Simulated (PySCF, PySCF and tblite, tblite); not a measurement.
# 5-fluoro-1h-indazole (C7H5FN2): a path driven as a shift of bonds, and NMR exchange

Aim: the barrier and rate of a shift of bonds in 5-fluoro-1h-indazole (C7H5FN2) (`Fc1ccc2[nH]ncc2c1`), and what it does to NMR lines.

Programs: PySCF 2.14.0 with density-fitted response routines of our own, and tblite 0.8.0. All values are computed, except where a source is named. Atoms count from 0 throughout.

## 1. The molecule as given

15 atoms, charge 0, multiplicity 1; geometry from: force field or distance geometry start.

Bonds of the start (Å): C1–C2 1.37, C1–C9 1.40, C2–C3 1.40, C2–H10 1.10, C3–C4 1.41, C3–H11 1.07, C4–C8 1.39, C4–N5 1.37, C7–C8 1.41, C7–H13 1.08, C8–C9 1.41, C9–H14 1.08, F0–C1 1.34, N5–H12 1.00, N5–N6 1.35, N6–C7 1.34.

## 2. GFN2-xTB relaxation, start minimum

What the job is given:

```
{"job": {"xc": "GFN2-xTB", "basis": "xTB", "kind": "relax"}, "charge": 0, "multiplicity": 1}
F     -1.894700     0.278400     1.655600
C     -0.994900     0.166700     0.673200
C     -1.290400     0.617100    -0.591100
C     -0.373800     0.521600    -1.645100
C      0.859600    -0.071200    -1.319700
N      1.963500    -0.322000    -2.097400
N      2.979200    -0.903800    -1.430700
C      2.505300    -1.029300    -0.182700
C      1.190400    -0.535900    -0.054100
C      0.239600    -0.419300     0.984500
H     -2.277700     1.063200    -0.775700
H     -0.610600     0.866000    -2.633200
H      2.093100    -0.116800    -3.069200
H      3.127900    -1.487000     0.569800
H      0.451400    -0.756900     1.987200
```

Run with:

```sh
$ OMP_NUM_THREADS=1 python ens_run.py task.json out
```

This one command runs the whole study; its stages follow in the order run.

Output:

```text
step      E/eV     max force
  0    -764.57679    2.603
  1    -764.70186    1.290
  2    -764.73572    0.414
  3    -764.74344    0.228
  4    -764.74852    0.105
  5    -764.74930    0.073
  6    -764.74987    0.059
  7    -764.75030    0.053
  8    -764.75063    0.043
  9    -764.75075    0.027
 10    -764.75080    0.024
 11    -764.75085    0.015
 12    -764.75088    0.014
 13    -764.75090    0.010
 14    -764.75091    0.009
 15    -764.75091    0.006
 16    -764.75092    0.004
 17    -764.75092    0.003
```

Gain 0.174 eV; displacement 0.02 Å root mean square.

## 3. Relaxed scan, to the middle

What the job is given:

```
{"job": {"xc": "GFN2-xTB", "basis": "xTB", "coordinate": [["d", [12, 5], 1], ["d", [12, 6], -1]], "kind": "drive"}, "charge": 0, "multiplicity": 1}
F     -1.896262     0.284571     1.635923
C     -0.956901     0.152334     0.671638
C     -1.281237     0.616336    -0.609953
C     -0.374591     0.514014    -1.637290
C      0.858448    -0.063897    -1.343038
N      1.953543    -0.311798    -2.106041
N      2.931073    -0.892603    -1.400718
C      2.500140    -1.035202    -0.174518
C      1.179464    -0.531663    -0.042830
C      0.247692    -0.420445     0.991874
H     -2.254914     1.052753    -0.766283
H     -0.607981     0.866181    -2.629670
H      2.090437    -0.113269    -3.083243
H      3.122495    -1.482870     0.573540
H      0.456418    -0.763717     1.991836
```

Output:

```text
point  coordinate     E/eV
  0     -0.916     -764.68265
  1     -0.796     -764.47892
  2     -0.665     -764.13477
  3     -0.514     -763.63968
  4     -0.289     -763.04269
  5     -0.030     -762.65560
```

The highest point is number 5, 46.7 kcal/mol above the first.

## 4. Relaxed scan, from the middle, back

What the job is given:

```
{"job": {"xc": "GFN2-xTB", "basis": "xTB", "coordinate": [["d", [12, 5], 1], ["d", [12, 6], -1]], "kind": "drive"}, "charge": 0, "multiplicity": 1}
F     -1.821618     0.340766     1.703497
C     -0.938854     0.181992     0.692733
C     -1.330115     0.637320    -0.578136
C     -0.493785     0.498949    -1.652580
C      0.754789    -0.097526    -1.433140
N      1.721541    -0.412048    -2.324329
N      2.783721    -0.988467    -1.584591
C      2.448584    -1.036016    -0.309371
C      1.147328    -0.529210    -0.133415
C      0.271136    -0.399865     0.951979
H     -2.304128     1.089628    -0.680548
H     -0.778650     0.828113    -2.638081
H      2.846233    -0.063645    -2.359728
H      3.127940    -1.426942     0.422086
H      0.533161    -0.735261     1.941927
```

Output:

```text
point  coordinate     E/eV
  0     -0.265     -762.98812
  1     -0.427     -763.41157
  2     -0.560     -763.81803
  3     -0.674     -764.16121
  4     -0.773     -764.42749
  5     -0.862     -764.60676
  6     -0.947     -764.71468
  7     -1.030     -764.75060
```

## 5. Relaxed scan, from the middle, on

job is that of step 4.

Output:

```text
point  coordinate     E/eV
  0      0.132     -762.65077
  1      0.380     -763.08637
  2      0.535     -763.59644
  3      0.650     -763.96866
  4      0.752     -764.24540
  5      0.846     -764.43650
  6      0.935     -764.54394
  7      1.020     -764.56837
```

## 6. Nudged elastic band, leg 1

What the job is given:

```
{"job": {"xc": "GFN2-xTB", "basis": "xTB", "kind": "neb"}, "charge": 0, "multiplicity": 1}
F     -1.889611     0.284968     1.637247
C     -0.953165     0.153938     0.669960
C     -1.276714     0.630308    -0.607324
C     -0.372735     0.530409    -1.637312
C      0.857180    -0.057734    -1.350027
N      1.949815    -0.306208    -2.116441
N      2.924271    -0.899769    -1.417484
C      2.494050    -1.050045    -0.191982
C      1.176991    -0.538786    -0.054345
C      0.247802    -0.430318     0.982863
H     -2.247901     1.074082    -0.758413
H     -0.605931     0.892136    -2.626392
H      2.086704    -0.101704    -3.092394
H      3.114359    -1.508285     0.551426
H      0.455684    -0.784913     1.978989
```

Output:

```text
image   E - E0 / eV
  0       0.0000
  1       0.1513
  2       0.9426
  3       2.1217
  4       0.9589
  5       0.2656
  6       0.1807
```

The highest point is number 3, 48.9 kcal/mol above the first.

## 7. Saddle search, leg 1

What the job is given:

```
{"job": {"xc": "GFN2-xTB", "basis": "xTB", "kind": "saddle"}, "charge": 0, "multiplicity": 1}
F     -2.353014     0.483156     2.238972
C     -1.473334     0.319406     1.225751
C     -1.872497     0.760736    -0.050026
C     -1.038277     0.625748    -1.124761
C      0.218582     0.041365    -0.905917
N      1.187519    -0.251258    -1.793255
N      2.248376    -0.829803    -1.058464
C      1.918696    -0.875676     0.224517
C      0.617049    -0.380925     0.398365
C     -0.259704    -0.251569     1.485846
H     -2.850738     1.204258    -0.150793
H     -1.325405     0.945603    -2.112870
H      2.370845     0.056410    -1.804085
H      2.602773    -1.272550     0.948487
H      0.009128    -0.574902     2.478232
```

Output:

```text
step      E/eV     max force
  0    -762.62925   0.0188
  1    -762.62944   0.0017
lowest wavenumbers (cm-1): -1634.6 136.8 220.0 315.1 351.6 400.3
```

Point group C1; 1 imaginary mode, 1635i cm⁻¹, carried by H12. Steps downhill from it reached both ends.

## 8. DFT refinement, start: PBE0-D3(BJ)/def2-SVP

What the job is given:

```
{"job": {"xc": "PBE0", "basis": "def2-SVP", "kind": "refine"}, "charge": 0, "multiplicity": 1}
F     -1.896262     0.284571     1.635923
C     -0.956901     0.152334     0.671638
C     -1.281237     0.616336    -0.609953
C     -0.374591     0.514014    -1.637290
C      0.858448    -0.063897    -1.343038
N      1.953543    -0.311798    -2.106041
N      2.931073    -0.892603    -1.400718
C      2.500140    -1.035202    -0.174518
C      1.179464    -0.531663    -0.042830
C      0.247692    -0.420445     0.991874
H     -2.254914     1.052753    -0.766283
H     -0.607981     0.866181    -2.629670
H      2.090437    -0.113269    -3.083243
H      3.122495    -1.482870     0.573540
H      0.456418    -0.763717     1.991836
```

Output:

```text
step      E/eV     max force
  0    -13013.06011   1.0834
  1    -13013.10022   0.1869
  2    -13013.10100   0.0235
  3    -13013.10101   0.0022
```

It took 86 s on 1 thread of Arm Neoverse V1, shared host; peak memory 0.66 GiB.

Gain 0.041 eV; displacement 0.02 Å root mean square.

**DFT refinement, saddle of leg 1: PBE0-D3(BJ)/def2-SVP**

What the job is given:

```
{"job": {"xc": "PBE0", "basis": "def2-SVP", "kind": "refine"}, "charge": 0, "multiplicity": 1}
F     -2.351680     0.484684     2.239307
C     -1.472221     0.320206     1.226050
C     -1.873193     0.757869    -0.050501
C     -1.038193     0.626540    -1.125071
C      0.219531     0.044332    -0.906331
N      1.189086    -0.247724    -1.793530
N      2.248144    -0.830545    -1.058922
C      1.917032    -0.877920     0.223623
C      0.617164    -0.379325     0.397628
C     -0.257522    -0.248029     1.486360
H     -2.854201     1.194952    -0.152467
H     -1.325613     0.946978    -2.112987
H      2.371796     0.059688    -1.800159
H      2.595328    -1.283298     0.948069
H      0.014542    -0.568408     2.478931
```

Output:

```text
step      E/eV     max force
  0    -13010.62918   1.3302
  1    -13010.72149   0.3061
  2    -13010.72577   0.0890
  3    -13010.71919   0.1593
  4    -13010.72650   0.0263
  5    -13010.72659   0.0094
```

It took 2.2 min on 1 thread of Arm Neoverse V1, shared host; peak memory 0.66 GiB.

Gain 0.097 eV; displacement 0.03 Å root mean square.

DFT refinement, end: PBE0-D3(BJ)/def2-SVP:

What the job is given:

```
{"job": {"xc": "PBE0", "basis": "def2-SVP", "kind": "refine"}, "charge": 0, "multiplicity": 1}
F     -1.846936     0.242231     1.742497
C     -0.973775     0.146321     0.713063
C     -1.409888     0.613441    -0.544192
C     -0.587757     0.551938    -1.631821
C      0.698742     0.011947    -1.456851
N      1.674723    -0.151359    -2.356136
N      2.674578    -0.697775    -1.685275
C      2.422478    -0.910500    -0.382881
C      1.124045    -0.459276    -0.168199
C      0.260694    -0.387192     0.938495
H     -2.407470     1.017897    -0.614865
H     -0.898266     0.902235    -2.602409
H      3.530867    -0.911079    -2.176425
H      3.143063    -1.346363     0.277932
H      0.555703    -0.734387     1.915437
```

Output:

```text
step      E/eV     max force
  0    -13012.85877   1.0746
  1    -13012.90389   0.1881
  2    -13012.90475   0.0215
  3    -13012.90476   0.0017
```

Run time: 88 s. Hardware: 1 thread of Arm Neoverse V1, shared host; peak memory 0.66 GiB.

Relaxing gained 0.046 eV and moved the atoms by 0.02 Å on average (rms).

## 9. Shieldings, start: PBE0/pcSseg-1

What the job is given:

```
{"job": {"kind": "nmr", "xc": "PBE0", "basis": "pcSseg-1", "pop": false}, "charge": 0, "multiplicity": 1}
F     -1.896481     0.288548     1.636536
C     -0.970809     0.155555     0.683704
C     -1.291968     0.619652    -0.607226
C     -0.379031     0.515671    -1.640823
C      0.862354    -0.065774    -1.344097
N      1.965975    -0.316500    -2.104404
N      2.949604    -0.895790    -1.413220
C      2.511844    -1.038625    -0.180489
C      1.183100    -0.533479    -0.046035
C      0.242548    -0.419930     0.993581
H     -2.277568     1.061221    -0.765120
H     -0.623284     0.874190    -2.642471
H      2.100602    -0.115055    -3.085212
H      3.147579    -1.493950     0.577630
H      0.443360    -0.765009     2.008874
```

Output:

```text
coarse grid: 13912 points
cycle   1  E = -478.3852058586  dE =  2.128e+00  |g| = 5.108e-01  |ddm| = 4.142e+00
cycle   2  E = -478.3563986906  dE =  2.881e-02  |g| = 6.666e-01  |ddm| = 1.167e+00
cycle   3  E = -478.4368162256  dE = -8.042e-02  |g| = 1.116e-01  |ddm| = 6.012e-01
cycle   4  E = -478.4389253951  dE = -2.109e-03  |g| = 5.802e-02  |ddm| = 1.542e-01
cycle   5  E = -478.4396660244  dE = -7.406e-04  |g| = 1.612e-02  |ddm| = 6.180e-02
cycle   6  E = -478.4397239369  dE = -5.791e-05  |g| = 4.658e-03  |ddm| = 2.081e-02
cycle   7  E = -478.4397287268  dE = -4.790e-06  |g| = 1.708e-03  |ddm| = 6.709e-03
final grid: 138904 points
cycle   8  E = -478.4997664277  dE = -3.676e-05  |g| = 7.008e-03  |ddm| = 4.886e-02
cycle   9  E = -478.4997597505  dE =  6.677e-06  |g| = 9.252e-03  |ddm| = 1.594e-02
cycle  10  E = -478.4997780355  dE = -1.829e-05  |g| = 1.475e-03  |ddm| = 9.279e-03
cycle  11  E = -478.4997784837  dE = -4.482e-07  |g| = 3.080e-04  |ddm| = 1.630e-03
cycle  12  E = -478.4997785010  dE = -1.730e-08  |g| = 1.666e-04  |ddm| = 4.536e-04
cycle  13  E = -478.4997785071  dE = -6.079e-09  |g| = 3.579e-05  |ddm| = 1.764e-04
cycle  14  E = -478.4997785073  dE = -2.266e-10  |g| = 1.961e-05  |ddm| = 5.067e-05
converged SCF energy = -478.4997785073

GIAO shielding tensors (ppm)
atom      isotropic    diamagn.    paramagn.     s11        s22        s33       span
  0 F      301.005     476.979    -175.973    231.921    305.806    365.289    133.367
  1 C       19.366     250.850    -231.484    -64.696     36.605     86.189    150.885
  2 C       63.668     255.437    -191.770    -22.702     48.879    164.825    187.526
  3 C       70.957     253.937    -182.980    -13.699     51.920    174.650    188.348
  4 C       45.413     253.902    -208.489    -25.436     13.056    148.618    174.054
  5 N       68.472     331.931    -263.459    -19.345    101.906    122.856    142.201
  6 N      -90.730     321.522    -412.252   -354.778    -94.062    176.651    531.430
  7 C       47.185     243.014    -195.829    -39.523     53.317    127.761    167.284
  8 C       56.470     259.582    -203.112     -2.235     10.229    161.418    163.653
  9 C       74.144     249.321    -175.177     -2.222     57.762    166.893    169.115
 10 H       24.013      29.571      -5.558     19.771     25.240     27.027      7.256
 11 H       23.846      29.918      -6.073     18.784     25.700     27.053      8.268
 12 H       22.141      33.745     -11.605     14.831     24.242     27.349     12.518
 13 H       23.334      27.819      -4.486     19.514     24.360     26.128      6.614
 14 H       23.777      30.554      -6.777     18.961     25.155     27.215      8.254
```

Wall time 33 s (1 thread of Arm Neoverse V1, shared host); peak memory 0.87 GiB.

This run: HOMO -6.64 eV, LUMO -1.20 eV; dipole 1.95 D.

(Continued in part 2 of 2.)
